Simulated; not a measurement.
# F started on top of a surface atom at the face of a (110) slab of zincblende AlN, 10.8 Å thick as cut, bare faces

Wanted: surface relaxation, gap and band-edge positions (HSE06).

Method: density functional theory in the unnamed code, PAW datasets, plane waves.

**1. Starting point**

97 atoms (48 Al, 48 N, 1 F); a = 9.287 Å, b = 8.755 Å, c = 23.834 Å, α = 90.00°, β = 90.00°, γ = 90.00°. The atoms stand as an earlier PBEsol step of this chain left them. Defect site 1: (0.333, 0.500, 0.737). Starting moments add up to 1 μB.

Steps to follow: (2) HSE06 single point at the Γ point alone, on 1 × NVIDIA H100 80GB HBM3 with 4 threads of AMD EPYC 7R13.

**2. Single point with HSE06**

The input, in.yaml:

```yaml
crystal:
  lattice:
    - [6.566583, -6.566583, 0.000000]
    - [0.000000, 0.000000, 8.755444]
    - [-16.853401, -16.853401, 0.000000]
  atoms:
    - { symbol: Al, position: [0.333139, 0.987837, 0.657001] }
    - { symbol: Al, position: [0.333167, 0.506692, 0.663223], spin: 0.333 }
    - { symbol: Al, position: [0.999963, 0.004176, 0.532897] }
    - { symbol: Al, position: [0.999092, 0.502248, 0.532399] }
    - { symbol: Al, position: [0.666323, 0.004184, 0.532909] }
    - { symbol: Al, position: [0.667180, 0.502242, 0.532401] }
    - { symbol: Al, position: [0.333141, 0.002665, 0.402138] }
    - { symbol: Al, position: [0.333143, 0.502420, 0.402406] }
    - { symbol: Al, position: [0.999814, 0.981587, 0.280809] }
    - { symbol: Al, position: [0.999680, 0.481530, 0.280764] }
    - { symbol: Al, position: [0.666466, 0.981590, 0.280814] }
    - { symbol: Al, position: [0.666598, 0.481525, 0.280767] }
    - { symbol: Al, position: [0.002760, 0.009372, 0.665261] }
    - { symbol: Al, position: [0.000709, 0.501132, 0.664595] }
    - { symbol: Al, position: [0.663540, 0.009362, 0.665293] }
    - { symbol: Al, position: [0.665585, 0.501160, 0.664591] }
    - { symbol: Al, position: [0.333144, 0.002318, 0.530697] }
    - { symbol: Al, position: [0.333138, 0.502477, 0.531786] }
    - { symbol: Al, position: [0.999854, 0.002656, 0.402917] }
    - { symbol: Al, position: [0.999627, 0.502654, 0.402811] }
    - { symbol: Al, position: [0.666427, 0.002652, 0.402924] }
    - { symbol: Al, position: [0.666663, 0.502656, 0.402815] }
    - { symbol: Al, position: [0.333148, 0.981603, 0.280318] }
    - { symbol: Al, position: [0.333141, 0.481216, 0.280464] }
    - { symbol: Al, position: [0.182965, 0.244966, 0.724668] }
    - { symbol: Al, position: [0.162543, 0.735591, 0.717137] }
    - { symbol: Al, position: [0.833090, 0.234865, 0.720978] }
    - { symbol: Al, position: [0.833159, 0.732768, 0.718872] }
    - { symbol: Al, position: [0.499295, 0.254229, 0.597707] }
    - { symbol: Al, position: [0.502514, 0.749825, 0.594781] }
    - { symbol: Al, position: [0.166275, 0.253398, 0.467050] }
    - { symbol: Al, position: [0.166257, 0.752706, 0.466344] }
    - { symbol: Al, position: [0.833138, 0.252723, 0.467055] }
    - { symbol: Al, position: [0.833144, 0.753560, 0.467623] }
    - { symbol: Al, position: [0.499921, 0.252835, 0.335236] }
    - { symbol: Al, position: [0.499797, 0.752687, 0.334955] }
    - { symbol: Al, position: [0.483528, 0.244772, 0.724685] }
    - { symbol: Al, position: [0.503802, 0.735642, 0.717136] }
    - { symbol: Al, position: [0.166996, 0.254243, 0.597679] }
    - { symbol: Al, position: [0.163760, 0.749805, 0.594783] }
    - { symbol: Al, position: [0.833144, 0.253624, 0.597139] }
    - { symbol: Al, position: [0.833144, 0.754849, 0.597948] }
    - { symbol: Al, position: [0.500003, 0.253392, 0.467060] }
    - { symbol: Al, position: [0.500030, 0.752708, 0.466346] }
    - { symbol: Al, position: [0.166363, 0.252832, 0.335227] }
    - { symbol: Al, position: [0.166489, 0.752690, 0.334953] }
    - { symbol: Al, position: [0.833141, 0.252693, 0.335399] }
    - { symbol: Al, position: [0.833140, 0.752925, 0.335601] }
    - { symbol: N, position: [0.007896, 0.144777, 0.727577] }
    - { symbol: N, position: [0.999190, 0.632262, 0.726777] }
    - { symbol: N, position: [0.658474, 0.144499, 0.727652] }
    - { symbol: N, position: [0.667120, 0.632236, 0.726776] }
    - { symbol: N, position: [0.333138, 0.127455, 0.595319] }
    - { symbol: N, position: [0.333143, 0.628786, 0.596009] }
    - { symbol: N, position: [0.999872, 0.128024, 0.467468] }
    - { symbol: N, position: [0.999530, 0.627953, 0.467393] }
    - { symbol: N, position: [0.666408, 0.128027, 0.467475] }
    - { symbol: N, position: [0.666755, 0.627949, 0.467393] }
    - { symbol: N, position: [0.333141, 0.129794, 0.336551] }
    - { symbol: N, position: [0.333141, 0.629487, 0.336632] }
    - { symbol: N, position: [0.333195, 0.112014, 0.716126] }
    - { symbol: N, position: [0.333179, 0.645703, 0.723399], spin: 0.333 }
    - { symbol: N, position: [0.000196, 0.129520, 0.597831] }
    - { symbol: N, position: [0.997902, 0.625747, 0.597441] }
    - { symbol: N, position: [0.666105, 0.129513, 0.597850] }
    - { symbol: N, position: [0.668370, 0.625760, 0.597436] }
    - { symbol: N, position: [0.333136, 0.128589, 0.466452] }
    - { symbol: N, position: [0.333145, 0.627945, 0.466768] }
    - { symbol: N, position: [0.999806, 0.129553, 0.337106] }
    - { symbol: N, position: [0.999759, 0.629629, 0.337024] }
    - { symbol: N, position: [0.666477, 0.129556, 0.337109] }
    - { symbol: N, position: [0.666524, 0.629624, 0.337026] }
    - { symbol: N, position: [0.169347, 0.381065, 0.663017] }
    - { symbol: N, position: [0.161448, 0.876507, 0.659275] }
    - { symbol: N, position: [0.833153, 0.379042, 0.663164] }
    - { symbol: N, position: [0.833161, 0.886453, 0.664492] }
    - { symbol: N, position: [0.499904, 0.378021, 0.532260] }
    - { symbol: N, position: [0.500292, 0.878085, 0.531160] }
    - { symbol: N, position: [0.166311, 0.377425, 0.402011] }
    - { symbol: N, position: [0.166490, 0.877370, 0.401640] }
    - { symbol: N, position: [0.833143, 0.377206, 0.402163] }
    - { symbol: N, position: [0.833139, 0.877388, 0.402505] }
    - { symbol: N, position: [0.499987, 0.381862, 0.272703] }
    - { symbol: N, position: [0.499882, 0.881986, 0.272510] }
    - { symbol: N, position: [0.496989, 0.381033, 0.663060] }
    - { symbol: N, position: [0.504844, 0.876512, 0.659261] }
    - { symbol: N, position: [0.166368, 0.378032, 0.532243] }
    - { symbol: N, position: [0.165997, 0.878072, 0.531165] }
    - { symbol: N, position: [0.833140, 0.377080, 0.532107] }
    - { symbol: N, position: [0.833143, 0.878939, 0.532994] }
    - { symbol: N, position: [0.499971, 0.377418, 0.402020] }
    - { symbol: N, position: [0.499793, 0.877372, 0.401639] }
    - { symbol: N, position: [0.166292, 0.381868, 0.272700] }
    - { symbol: N, position: [0.166406, 0.881998, 0.272510] }
    - { symbol: N, position: [0.833141, 0.381691, 0.272888] }
    - { symbol: N, position: [0.833140, 0.881911, 0.273093] }
    - { symbol: F, position: [0.332835, 0.347587, 0.768404], spin: 0.333 }
kpoints:
  mp_grid: { grid: [1, 1, 1] }
hamiltonian:
  xc: hse06
magnetization:
  spin_polarized: true
scf:
  occupations: { method: fermi_dirac, width: 0.01 }
output:
  forces: true
  eigenvalues: true
  populations: true
  eigenstates: { kpoints: [[0, 0, 0]], e_range: [-6.0, 6.0], localisation: true }
```

Started as:

```console
$ dft run in.yaml --threads 4 --pin off --max-ram 42750MiB --runs-dir r --events-out ev --progress --plain --backend cuda --devices 0, --max-vram 37GiB
```

Log:

```text
Pseudopotentials: kind: paw
Functional definition: HSE06
  parameter a = 0.25
  parameter omega = 0.11/bohr
  exchange = pbe_x - a*pbe_x_sr(omega) + a*exact_x_sr(omega)
  correlation = pbe_c
Crystal: 97 atoms, lattice volume = 1937.917 Å³
Basis set: ecut = 420 eV, 37925 PW (Γ), exchange–correlation on 128×120×320 points (8 copies of the dense FFT grid, shifted against one another)
Bands: 293, of which v1, the nominal top of the filled ones, is band 196 counted from 1 (195 counted from 0)
Symmetry: 1 space group operations
Space group: P1 (ITA 1), of the structure as read, at distance tolerance 1.2e-4 Å
Magnetic group: BNS 1.1 (UNI 1), of the structure as read, at distance tolerance 1.2e-4 Å
k-points: 1
Non-local potential: Al, projectors of the file, l = 0: 2, l = 1: 2, l = 2: 1
Non-local potential: N, projectors of the file, l = 0: 2, l = 1: 2, l = 2: 1
Non-local potential: F, projectors of the file, l = 0: 2, l = 1: 2, l = 2: 1
PAW form: soft (Blöchl's): semilocal exchange-correlation on the pseudo side does not see the compensation charge
PAW frozen core: Al, regenerated for the run's functional, and the local potential with it (the file was generated under x = pbe(κ = 0.804, μ = 0.2195149727645171), c = pbe(β = 0.06672455060314922))
PAW frozen core: N, regenerated for the run's functional, and the local potential with it (the file was generated under x = pbe(κ = 0.804, μ = 0.2195149727645171), c = pbe(β = 0.06672455060314922))
PAW frozen core: F, regenerated for the run's functional, and the local potential with it (the file was generated under x = pbe(κ = 0.804, μ = 0.2195149727645171), c = pbe(β = 0.06672455060314922))
PAW one-centre angular grid: Al, 110 points (default); XC on 64 Gauss nodes
PAW one-centre angular grid: N, 110 points (default); XC on 64 Gauss nodes
PAW one-centre angular grid: F, 110 points (default); XC on 64 Gauss nodes
Initial density: superposition of atomic densities (neutral atoms: chi_scale 0, normalization atom)
Starting moments: Σ|m| = 0.999 μB on 3 of 97 sites
Initial wavefunctions: pseudopotential atomic-orbital guess
Functional: x = pbe(κ = 0.804, μ = 0.2195149727645171), c = pbe(β = 0.06672455060314922), warm-up for x = pbe(κ = 0.804, μ = 0.2195149727645171) + 0.25 (exact − pbe) at short range (hse, ω = 0.20786987370883472 Å⁻¹), c = pbe(β = 0.06672455060314922); HSE06 as pw.x's `hse` composes it (authors' and Libxc's form: `xc: wpbeh`)
SCF iter   1: F=—  HF=-45274.591417 eV  |F-HF|=—  |Δ(HF+E_count)|=         —  Δρ=6.66e-2 (↑6.58e-2 ↓6.66e-2)  dr2=4.30e2  dr2_m=1.85e-1  M=0.062 μB ∫|m|=0.207 μB  β_m=0.30  ethr=1.00e-1  ⟨swp⟩=5.0  Hψ=2185  notcnv=0
preconditioner: auto → none  [metal: Δε(μ)=0.002 eV  Ē_g=14.431 eV  σ=0.010 eV  W_gap=0.06  n_scr=288 (ndim 8)  ℏωp=16.7 eV  f_vac=0.394  D(μ)=50.05/eV (n_scr^D=320)  sad-step TF]
SCF iter   2: F=—  HF=-45181.505781 eV  |F-HF|=—  |Δ(HF+E_count)|=    9.31e1  Δρ=3.48e-2 (↑3.48e-2 ↓3.46e-2)  dr2=1.37e2  dr2_m=2.04e-1  M=0.956 μB ∫|m|=1.020 μB  β_m=0.30  ethr=1.00e-1  ⟨swp⟩=4.0  Hψ=1200  notcnv=0
[... 7 lines of SCF cycles left out ...]
SCF iter   8: F=—  HF=-45146.117815 eV  |F-HF|=—  |Δ(HF+E_count)|=   5.52e-1  Δρ=7.07e-3 (↑3.28e-3 ↓7.07e-3)  dr2=3.18e0  dr2_m=1.41e-1  M=1.000 μB ∫|m|=1.093 μB  β_m=0.21  ethr=3.56e-4  ⟨swp⟩=5.5  Hψ=1684  notcnv=0
SCF iter   9: F=—  HF=-45145.662132 eV  |F-HF|=—  |Δ(HF+E_count)|=   4.56e-1  Δρ=5.14e-3 (↑1.70e-3 ↓5.14e-3)  dr2=1.69e0  dr2_m=7.28e-2  M=1.000 μB ∫|m|=1.091 μB  β_m=0.16  ethr=3.56e-4  ⟨swp⟩=5.0  Hψ=1355  notcnv=0
[... 11 lines left out ...]
the semilocal start has a gap of 0.121 eV: under exact exchange another state, often on complex orbitals, can lie lower than the one that it leads to. A single point with scf.lower_state_search: full and scf.eigensolver.gamma_real: false can look for it
Initial density: handed on by an earlier stage of this run
Starting moments: Σ|m| = 0.999 μB on 3 of 97 sites; this step starts from the density that it was given
Initial wavefunctions: those handed on with the density
Functional: x = pbe(κ = 0.804, μ = 0.2195149727645171) + 0.25 (exact − pbe) at short range (hse, ω = 0.20786987370883472 Å⁻¹), c = pbe(β = 0.06672455060314922); HSE06 as pw.x's `hse` composes it (authors' and Libxc's form: `xc: wpbeh`)
Exchange kernel: α = 0.2500, screened, ω = 0.2079 Å⁻¹, Wigner–Seitz truncation, v(0) = 907.5487 eV·Å³, q-mesh 1×1×1, nearest image of the exchange supercell L = 8.76 Å, pair-density grid 45×45×120, without the augmentation charges, whose exchange is taken in its separable form (sized by the pseudopotential files, 64×60×160 at the most)
Frozen-core exchange: fock
[... from here the SCF cycle lines were not kept, up to the last twenty ...]
preconditioner: auto → none  [insulator: Δε(μ)=0.872 eV  Ē_g=13.875 eV  σ=0.010 eV  W_gap=1.00  n_scr=288 (ndim 8)  ℏωp=16.6 eV  f_vac=0.419  D(μ)=0.00/eV (n_scr^D=0)]
[... 4 lines left out ...]
SCF 2 stopped early in 8 iterations: F = -45165.412617 eV  dr2 = 4.32e-5
  Residual-converged pass: ⟨swp⟩=3.0  Hψ=1241  notcnv=0  max |occ|·‖R‖ = 5.9e-6 eV (tolerance 6.7e-6 eV)  dr2=4.32e-5  dr2_m=1.31e-5  dr2_onsite=2.15e-6  max |Δocc| = 0.0e0
hybrid outer 1: dexx = +4.594e-1 eV, tail = 2.28e-4 eV
SCF iter   1: F=—  HF=-45165.410655 eV  |F-HF|=—  |Δ(HF+E_count)|=         —  Δρ=1.63e-5 (↑1.23e-5 ↓1.63e-5)  dr2=7.74e-6  dr2_m=1.74e-6  M=1.000 μB ∫|m|=1.139 μB  β_m=0.30  ethr=2.92e-7  ⟨swp⟩=20.0  Hψ=1382  notcnv=2
preconditioner: auto → none  [insulator: Δε(μ)=0.969 eV  Ē_g=13.846 eV  σ=0.010 eV  W_gap=1.00  n_scr=288 (ndim 8)  ℏωp=16.6 eV  f_vac=0.421  D(μ)=0.00/eV (n_scr^D=0)]
SCF iter   2: F=—  HF=-45165.410660 eV  |F-HF|=—  |Δ(HF+E_count)|=   5.07e-6  Δρ=1.47e-5 (↑9.87e-6 ↓1.47e-5)  dr2=4.72e-6  dr2_m=1.60e-6  M=1.000 μB ∫|m|=1.139 μB  β_m=0.53  ethr=1.80e-9  ⟨swp⟩=7.0  Hψ=1553  notcnv=0  defer=2
[... 6 lines of SCF cycles left out ...]
SCF iter   9: F=—  HF=-45165.410662 eV  |F-HF|=—  |Δ(HF+E_count)|=  9.68e-10  Δρ=1.57e-7 (↑1.11e-7 ↓1.57e-7)  dr2=8.08e-10  dr2_m=1.87e-10  M=1.000 μB ∫|m|=1.138 μB  β_m=0.71  ethr=1.74e-12 (applied; sched 1.00e-12)  ⟨swp⟩=20.0  Hψ=1057  notcnv=2
SCF iter  10: F=-45165.410662 eV  HF=-45165.410662 eV  |F-HF|=2.84e-10  |Δ(HF+E_count)|=  3.27e-10  Δρ=7.55e-8 (↑5.98e-8 ↓7.55e-8)  dr2=3.09e-10  dr2_m=2.84e-11  M=1.000 μB ∫|m|=1.138 μB  ethr=1.74e-12 (applied; sched 1.00e-12)  ⟨swp⟩=20.0  Hψ=1024  notcnv=2
SCF 3 converged in 10 iterations: F = -45165.410662 eV  dr2 = 3.09e-10
  Residual-converged pass: ⟨swp⟩=3.0  Hψ=1217  notcnv=0  max |occ|·‖R‖ = 2.0e-7 eV (tolerance 2.7e-7 eV)  dr2=3.88e-10  dr2_m=2.95e-11  dr2_onsite=1.40e-11  max |Δocc| = 0.0e0
hybrid outer 2: dexx = +9.026e-6 eV, tail = 1.27e-8 eV, Δε = 3.79e-3 eV (about 4.77e-5 eV left of the loop's levels), ΔF = 1.83e-2 eV/Å (tail 7.72e-4)
NSCF: frozen V_eff on 1 k-points
this state was not tested for a lower state beside it, because the functional holds exact exchange (a hybrid, or Hartree-Fock), whose exchange loop this test does not read (fock_operator); the stability check (scf.self_checks: high) cannot read this state: a pseudopotential is PAW: the check reads norm-conserving sets alone
hybrid SCF converged: 2 outer / 18 inner (+23 warm-up), last move |dexx| = 9.03e-6 eV, tail = 1.27e-8 eV
Magnetization: 1.0000 μB (196.0000 up, 195.0000 down)
Absolute magnetization: 1.1414 μB (∫|ρ↑−ρ↓|, with the PAW one-centre terms)
Spin contamination: 0.0059 ħ² per cell (⟨S²⟩ above its minimum at these occupations)
Per-site moments (μB) at R_I (Å): [(-0.0002342666566743667, 0.7341935001017336), (4.365549104863354e-5, 0.774388015221539), (8.333293775998592e-6, 0.7824611718891736), (-9.47868511259522e-6, 0.7796712150658163), (7.879092597495625e-6, 0.782444974914666), (-9.65245472802638e-6, 0.7796540312382841), (0.00014740152949832498, 0.7788794920018819), (-1.1265512660433257e-6, 0.7784225241196694), (-3.21648 [...]
Free energy (F): -45165.410662 eV
Harris-Foulkes:  -45165.410662 eV  (|F-HF|=2.84e-10)
Internal energy: -45165.410662 eV  (E = F + TS)
E sigma→0 (E₀):  -45165.410662 eV
Fermi energy:    1.069589 eV
--- Per-component energies (eV) ---
  E_band       = -2198.468496
  E_kinetic    = 7844.414690
  E_local      = -164251.294383  (includes V_loc(G=0)·N_el)
  E_nonlocal   = 2683.041071
  E_hartree    = 79265.321277
  E_xc         = -4011.845987
  E_vxc        = -4230.922162  (∫ρ·V_xc dr)
  E_exx        = -880.654168  (= α·E_x^exact, valence–valence)
  E_paw        = -28838.986995  (= ΣΔE_a)
  E_vpaw       = -1013.048944  (= ΣTr[D̂ρ^β])
  E_aug_tail   = 0.006654  (compensation charges beyond the density's cutoff)
  E_ewald      = 63027.833134
  E_core_change = -3.245945  (= ΣΔE_core)
  E_smearing   = -0.000000  (= −TS)
  E_closure    = -0.000010  (closes the sum)
  Σ components = -45165.410662   (vs F -45165.410662, Δ=0.00e0)
--- Forces (eV/Å), atoms counted from 1 ---
  atom   1  Al     0.57502684     0.57632307    -0.91741309
  atom   2  Al    -0.19330278    -0.19062592     0.41255582
[... 22 atoms left out ...]
  atom  25  Al    -1.04410488     0.74904444     0.58119240
  atom  26  Al     0.22699793    -0.22534879    -0.49612164
[... 10 atoms left out ...]
  atom  37  Al     0.74078421    -1.02675946     0.58865320
  atom  38  Al    -0.22840402     0.23015018    -0.50139047
[... 14 atoms left out ...]
  atom  53  N     -0.33443160    -0.33707770     0.07752752
[... 8 atoms left out ...]
  atom  62  N      0.13971950     0.13763461     0.30240753
[... 10 atoms left out ...]
  atom  73  N      0.22979432    -0.23082688    -0.30778547
[... 11 atoms left out ...]
  atom  85  N     -0.23196253     0.22646140    -0.31543278
[... 11 atoms left out ...]
  atom  97  F      0.17289146     0.16774102    -0.58301081
  max |Σ_I F_I| component: 6.25e-5 eV/Å
--- Band table (eV) ---
  k-point 0 ↑: bands = [... 183 lower levels ..., "-0.3059", "-0.2484", "-0.0126", "0.0053", "0.0399", "0.1199", "0.1237", "0.1881", "0.2519", "0.2705", "0.2777", "0.4064", "0.5412", "4.3315", "4.5576", "4.7695", "5.2690", "5.3097", "5.4195", "5.4900", "5.4985", "5.5948", "5.6467", "5.6746", ... 86 higher levels ...]
[... 1 line left out ...]
--- Löwdin populations: 97 sites ---
  site symbol       q [e]    m [muB]
     0     Al      1.8676    -0.0207
     1     Al      1.8896    -0.0017
[... 22 atoms left out ...]
    24     Al      1.7121    -0.0145
    25     Al      1.7836    -0.0030
[... 10 atoms left out ...]
    36     Al      1.7122    -0.0143
    37     Al      1.7836    -0.0029
[... 23 atoms left out ...]
    61      N      6.0750     0.0196
[... 10 atoms left out ...]
    72      N      6.0647     0.0207
[... 11 atoms left out ...]
    84      N      6.0644     0.0209
[... 11 atoms left out ...]
    96      F      7.4968     0.0035
  spilling = 0.009336 (of n_electrons = 391.000000)
```

Wall time 69 s (1 × NVIDIA H100 80GB HBM3 with 4 threads of AMD EPYC 7R13, shared host); peak host memory 4.5 GiB.

The semilocal start had a very small gap; under exact exchange a lower state may exist.

At the Γ point alone the filled levels end at 0.586 eV and the empty ones begin at 1.553 eV, a spacing of 0.97 eV.

Frontier states and how far they spread:

```tsv
level (eV)	spin	filling	atoms sharing it	main element	its share	largest atom
-0.31	down	1.00	8.5	N	0.88	N96 (0.23)
-0.31	up	1.00	8.5	N	0.88	N96 (0.23)
-0.27	down	1.00	5.2	N	0.87	N51 (0.32)
-0.18	up	1.00	4.7	N	0.88	N49 (0.34)
-0.10	down	1.00	4.3	N	0.88	N49 (0.36)
-0.04	up	1.00	2.5	N	0.86	N62 (0.63)
0.00	down	1.00	2.4	N	0.85	N62 (0.64)
0.97	down	0.00	2.3	N	0.85	N61 (0.65)
```

Largest Löwdin moments: N61 +0.83, N53 +0.08, N49 +0.03, N51 +0.03, N85 +0.02, Al1 -0.02.

Planar mean of the electrostatic potential energy along c, from the vacuum level:

```tsv
z (Å)	v (eV)
0.00	0.00
0.45	0.00
0.74	0.00
1.19	0.00
1.64	0.00
1.94	-0.01
2.38	-0.01
2.83	-0.01
3.28	-0.01
3.58	-0.02
4.02	-0.03
4.47	-0.08
4.77	-0.17
5.21	-0.58
5.66	-2.12
5.96	-5.43
6.41	-10.90
6.85	-9.92
7.30	-8.80
7.60	-10.25
8.04	-12.05
8.49	-8.90
8.79	-6.91
9.24	-9.93
9.68	-11.62
9.98	-9.60
10.43	-7.48
10.87	-10.80
11.17	-11.81
11.62	-8.79
12.07	-7.78
12.51	-11.36
12.81	-11.54
13.26	-8.12
13.70	-8.51
14.00	-11.00
14.45	-10.99
14.90	-7.34
15.19	-7.82
15.64	-11.54
16.09	-10.82
16.39	-8.99
16.83	-9.45
17.28	-11.20
17.73	-7.63
18.02	-4.14
18.47	-1.73
18.92	-0.45
19.22	-0.14
19.66	-0.02
20.11	0.01
20.41	0.01
20.86	0.01
21.30	0.01
21.75	0.01
22.05	0.01
22.49	0.01
22.94	0.00
23.24	0.00
23.69	0.00
```

The top filled level lies 6.19 eV and the lowest empty level 5.22 eV below the vacuum level.

**3. Results**

| level | time | top filled to lowest empty (eV) | top filled below vacuum (eV) | moment (μB) |
| --- | --- | --- | --- | --- |
| HSE06 | 69 s (GPU) | 0.97 | 6.19 | 1.00 |

| quantity | value |
| --- | --- |
| largest local moment | +0.83 μB on N |
